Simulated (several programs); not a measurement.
# What each method gives for BiSCl (Janus 1T monolayer)

BiSCl (Janus 1T monolayer), relaxed with r2SCAN in the unnamed code, was computed with several methods. The sheet's in-plane cell has a = 4.038 Å, b = 4.038 Å (γ = 120.0°), and its outermost atoms lie 3.17 Å apart along the normal. Bi is surrounded by 3 S at 2.73 Å and 3 Cl at 2.92 Å; S is surrounded by 3 Bi at 2.73 Å; Cl is surrounded by 3 Bi at 2.92 Å. These are computed values for a spin-unpolarised cell that may be hypothetical; none is a measurement.

```xyz
3
Lattice="4.0378 0.0000 0.0000 -2.0189 3.4968 0.0000 0.0000 0.0000 29.8220" Properties=species:S:1:pos:R:3 pbc="T T F"
Bi    0.0000    0.0000    9.1142
S     0.0000    2.3312   10.5282
Cl    2.0189    1.1656    7.3576
```
Periodic in the plane only; c spans the vacuum.

Gaps and times are for a single point on this cell. Times are rough, from shared hosts (Arm Neoverse V2; Intel Xeon Processor @ 2.50GHz), and each method has its own mesh and cell size. PM6 (MOPAC), PM7 (MOPAC), GFN1-xTB (tblite), GFN2-xTB (tblite) treat a cluster of cells at its zone centre, which samples few k points: where these miss a band edge, the gap comes out too large for that reason alone. Gaps from k meshes are read at a limited set of points (mesh, symmetry points, PBE's band edges), so each method's own least gap may be somewhat smaller. xTB and the PM methods were fitted mostly to molecules, and can miss a solid's gap by electronvolts. Minimal bases can be far off for gaps. Times of the plane-wave rungs are withheld (a dash), since they come from other jobs, hosts and meshes; the meshes of hybrids and Hartree-Fock don't converge their gaps to the digits shown. GLLB-SC's gap includes the derivative discontinuity. d marks a direct gap, i an indirect one (no mark: not told apart).

| method | kind | gap (eV) | atoms computed | processor time |
| --- | --- | --- | --- | --- |
| GFN1-xTB (tblite) | tight binding | 2.35 | cluster | – |
| GFN2-xTB (tblite) | tight binding | 2.53 | cluster | – |
| PM7 (MOPAC) | semi-empirical | 4.37 | cluster | – |
| PM6 (MOPAC) | semi-empirical | 3.67 | cluster | – |
| PBE/single zeta (GPAW) | small basis | 1.54 i | 3 | – |
| light PBE (260 eV, its own mesh) | light plane-wave | 1.84 i | 3 | 4.2 s |
| PBE | semilocal | 1.82 i | 3 | – |
| LDA | semilocal | 1.64 i | 3 | – |
| r2SCAN | semilocal | 2.14 i | 3 | – |
| GLLB-SC (GPAW) | model potential | 3.32 | 3 | – |
| PBE+SOC | semilocal | 1.28 i | 3 | – |
| r2SCANh | hybrid | 2.64 i | 3 | – |
| HSE06 | hybrid | 2.54 i | 3 | – |
| PBE0 | hybrid | 3.21 i | 3 | – |

Against HSE06 (2.54 eV) the nearest gap at the points sampled is that of GFN2-xTB (tblite) (-0.01 eV) and the farthest that of PM7 (MOPAC) (+1.83 eV). HSE06 is only a yardstick of convenience, and nearness to it can be luck.

Only the rows marked +SOC include spin-orbit coupling.
